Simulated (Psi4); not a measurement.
# InN2H4 (SMILES [NH2][In][NH2]) at UM06-2X/def2-SVPD (core potential)

What is the vertical ionisation energy of InN2H4 at UM06-2X/def2-SVPD (core potential)? 

The calculation is run with Psi4 1.11.

## Step 1: The structure to begin with

The species is InN2H4 (7 atoms), meant as a doublet with charge 0. SMILES: `[NH2][In][NH2]`. The shape comes from GFN2-xTB, which is rough for such elements, and wasn't checked as a minimum. This is one conformer, not always the lowest.

Bond lengths: N1–In2 2.185 Å, In2–N3 2.185 Å, N1–H4 1.017 Å, N1–H5 1.018 Å, N3–H6 1.017 Å, N3–H7 1.017 Å. Angles: N1–In2–N3 105.4°, In2–N1–H4 115.9°, In2–N1–H5 106.6°, In2–N3–H6 115.8°, In2–N3–H7 106.7°, H4–N1–H5 105.6°, H6–N3–H7 105.5°.

## Step 2: The energy at UM06-2X/def2-SVPD (core potential)

h4inn2.xyz

```xyz
7
H4InN2
N     -1.589070     0.545230    -0.462220
In    -0.360410    -0.437980     1.053550
N      1.666770    -0.453800     0.238780
H     -2.594820     0.480500    -0.328850
H     -1.399520     0.071270    -1.342680
H      2.404170    -0.704450     0.892740
H      1.872890     0.499240    -0.051330
```

calc.py

```python
import psi4

psi4.set_memory('1600 MB')
psi4.set_num_threads(1)
psi4.core.set_output_file('output.dat', False)

with open('h4inn2.xyz') as f:
    atoms = ''.join(f.readlines()[2:])
m = psi4.geometry('0 2\n' + atoms + 'symmetry c1')

psi4.set_options({
    'basis': 'def2-SVPD',
    'reference': 'uks',
    'puream': True,
    'e_convergence': 1e-09,
    'd_convergence': 1e-08,
    'scf_type': 'pk',
    'dft_radial_points': 99,
    'dft_spherical_points': 590,
    'maxiter': 200,
})

e, wfn = psi4.energy("m06-2x", return_wfn=True)
psi4.oeprop(wfn, "LOWDIN_CHARGES", "MAYER_INDICES", "MULLIKEN_CHARGES")
print('E =', round(e, 9))
```

Command:

```bash
$ python calc.py
```

output.dat:

```text
[...]
    !!!  WARNING: ECP capability is in beta. Please check occupations closely.  !!!
[...]
  Running in c1 symmetry.
[...]
  Nuclear repulsion =  114.515836907172499
[...]
  Multiplicity = 2
[...]
  Nalpha       = 20
  Nbeta        = 19
[...]
    Number of basis functions: 104
[...]
   @UKS iter   1:  -301.32183949518094   -9.59977e-01   9.73437e-03 ADIIS/DIIS
[...]
   @UKS iter  14:  -301.82605151525098   -5.05906e-11   9.57110e-09 DIIS
[...]
   @S^2 Observed:                7.647495921E-01
[...]
    Orbital Energies [Eh]
    ---------------------
    Alpha Occupied:
       1A    -14.735023     2A    -14.734920     3A     -4.878547
       4A     -3.259273     5A     -3.252829     6A     -3.249744
       7A     -0.915850     8A     -0.911995     9A     -0.876041
      10A     -0.873397    11A     -0.872980    12A     -0.862913
      13A     -0.851484    14A     -0.519006    15A     -0.512965
      16A     -0.464550    17A     -0.393557    18A     -0.331623
      19A     -0.322904    20A     -0.258150
    Alpha Virtual:
      21A     -0.022316    22A      0.015365    23A      0.034808
      24A      0.054421    25A      0.079683    26A      0.081283
[...]
  @UKS Final Energy:  -301.82605151525098
   => Energetics <=
    Nuclear Repulsion Energy =            114.5158369071724991
    One-Electron Energy =                -714.2645553316514224
    Two-Electron Energy =                 313.3972061431076099
    DFT Exchange-Correlation Energy =     -15.4745392338796321
    Empirical Dispersion Energy =           0.0000000000000000
    VV10 Nonlocal Energy =                  0.0000000000000000
    Total Energy =                       -301.8260515152509811
[...]
 Multipole Moments:
 ------------------------------------------------------------------------------------
     Multipole            Electronic (a.u.)      Nuclear  (a.u.)        Total (a.u.)
 ------------------------------------------------------------------------------------
 L = 1.  Multiply by 2.5417464519 to convert [e a0] to [Debye]
 Dipole X            :         -7.5544572            7.3415588           -0.2128984
 Dipole Y            :         -9.1592878            8.9072298           -0.2520580
 Dipole Z            :         22.0560611          -21.4430077            0.6130534
 Magnitude           :                                                    0.6961993
[...]
  Mulliken Charges: (a.u.)
   Center  Symbol    Alpha    Beta     Spin     Total
       1     N     3.71887  3.46443  0.25444 -0.18330
       2    IN    10.49616  9.93892  0.55724  0.56492
       3     N     3.71869  3.46525  0.25344 -0.18394
       4     H     0.52362  0.54527 -0.02165 -0.06888
       5     H     0.50956  0.52061 -0.01105 -0.03017
       6     H     0.52323  0.54479 -0.02156 -0.06802
       7     H     0.50987  0.52074 -0.01087 -0.03060
   Total alpha = 20.00000, Total beta = 19.00000, Total charge = -0.00000
  Lowdin Charges: (a.u.)
[...]
```

The script printed:

```text
E = -301.826051515
```

Run time: 50 s. Hardware: 1 thread of Intel Xeon 6975P-C (Granite Rapids), shared host; peak memory 0.7 GiB.

## Step 3: The singlet cation at the same level

input.in

```
memory 1600 mb

molecule m {
  1 1
  N     -1.589070     0.545230    -0.462220
  In    -0.360410    -0.437980     1.053550
  N      1.666770    -0.453800     0.238780
  H     -2.594820     0.480500    -0.328850
  H     -1.399520     0.071270    -1.342680
  H      2.404170    -0.704450     0.892740
  H      1.872890     0.499240    -0.051330
  symmetry c1
}

set globals {
  basis def2-SVPD
  reference rks
  puream true
  e_convergence 1e-09
  d_convergence 1e-08
  scf_type pk
  dft_radial_points 99
  dft_spherical_points 590
}

result, w = energy("m06-2x", return_wfn=True)
oeprop(w, "WIBERG_LOWDIN_INDICES", "MULLIKEN_CHARGES", "LOWDIN_CHARGES", title="M06-2X")
print_variables()
```

Command:

```bash
$ psi4 -i input.in -o input.out -n 1
```

input.out:

```text
[...]
    !!!  WARNING: ECP capability is in beta. Please check occupations closely.  !!!
[...]
  Running in c1 symmetry.
[...]
  Nuclear repulsion =  114.515836907172499
[...]
  Multiplicity = 1
[...]
  Nalpha       = 19
  Nbeta        = 19
[...]
    Number of basis functions: 104
[...]
   @RKS iter   1:  -301.07292903107088   -7.11066e-01   8.98200e-03 ADIIS/DIIS
[...]
   @RKS iter  13:  -301.53053870553464   -8.46967e-12   7.85941e-09 DIIS
[...]
    Orbital Energies [Eh]
    ---------------------
    Doubly Occupied:
       1A    -14.972011     2A    -14.971823     3A     -5.135373
       4A     -3.514827     5A     -3.512535     6A     -3.505169
       7A     -1.150518     8A     -1.144468     9A     -1.132387
      10A     -1.128365    11A     -1.125338    12A     -1.099959
      13A     -1.088126    14A     -0.733218    15A     -0.727069
      16A     -0.677464    17A     -0.608402    18A     -0.536560
      19A     -0.515165
[...]
  @RKS Final Energy:  -301.53053870553464
   => Energetics <=
    Nuclear Repulsion Energy =            114.5158369071724991
    One-Electron Energy =                -704.9697298296905501
    Two-Electron Energy =                 304.2546245667041376
    DFT Exchange-Correlation Energy =     -15.3312703497206755
    Empirical Dispersion Energy =           0.0000000000000000
    VV10 Nonlocal Energy =                  0.0000000000000000
    Total Energy =                       -301.5305387055346387
[...]
 Multipole Moments:
 ------------------------------------------------------------------------------------
     Multipole            Electronic (a.u.)      Nuclear  (a.u.)        Total (a.u.)
 ------------------------------------------------------------------------------------
 L = 1.  Multiply by 2.5417464519 to convert [e a0] to [Debye]
 Dipole X            :         -7.5445437            7.3415588           -0.2029849
 Dipole Y            :         -9.1465889            8.9072298           -0.2393592
 Dipole Z            :         22.0254083          -21.4430077            0.5824006
 Magnitude           :                                                    0.6615785
[...]
  Mulliken Charges: (a.u.)
   Center  Symbol    Alpha    Beta     Spin     Total
       1     N     3.55920  3.55920  0.00000 -0.11840
       2    IN     9.96777  9.96777  0.00000  1.06446
       3     N     3.55962  3.55962  0.00000 -0.11924
       4     H     0.48949  0.48949  0.00000  0.02103
       5     H     0.46732  0.46732  0.00000  0.06536
       6     H     0.48902  0.48902  0.00000  0.02197
       7     H     0.46759  0.46759  0.00000  0.06482
   Total alpha = 19.00000, Total beta = 19.00000, Total charge =  1.00000
  Lowdin Charges: (a.u.)
[...]
```

Wall time 31 s (1 thread of Intel Xeon 6975P-C (Granite Rapids), shared host); peak memory 0.7 GiB.

## Step 4: Summary of results

Level: UM06-2X/def2-SVPD (core potential).

| quantity | value |
| --- | --- |
| doublet InN2H4: total energy | -301.82605 Eh |
| doublet InN2H4: dipole moment | 1.77 D |
| doublet InN2H4: HOMO energy (highest over α and β) | -7.02 eV |
| doublet InN2H4: LUMO energy (lowest over α and β) | -2.83 eV |
| doublet InN2H4: ⟨S²⟩ | 0.765 |
| singlet cation: total energy | -301.53054 Eh |
| singlet cation: HOMO energy | -14.02 eV |
| singlet cation: LUMO energy | -9.31 eV |
| singlet cation: HOMO–LUMO gap | 4.71 eV |
| vertical ionisation energy (to the singlet cation) | 8.041 eV |

**Reading.** Removing an electron at fixed nuclei costs 8.04 eV (185 kcal/mol). Only the singlet of the ionised species was computed; a triplet could lie lower. Mulliken charges (singlet cation) run from -0.12 on N3 to +1.06 on In2; in a basis this large or diffuse they mean little.
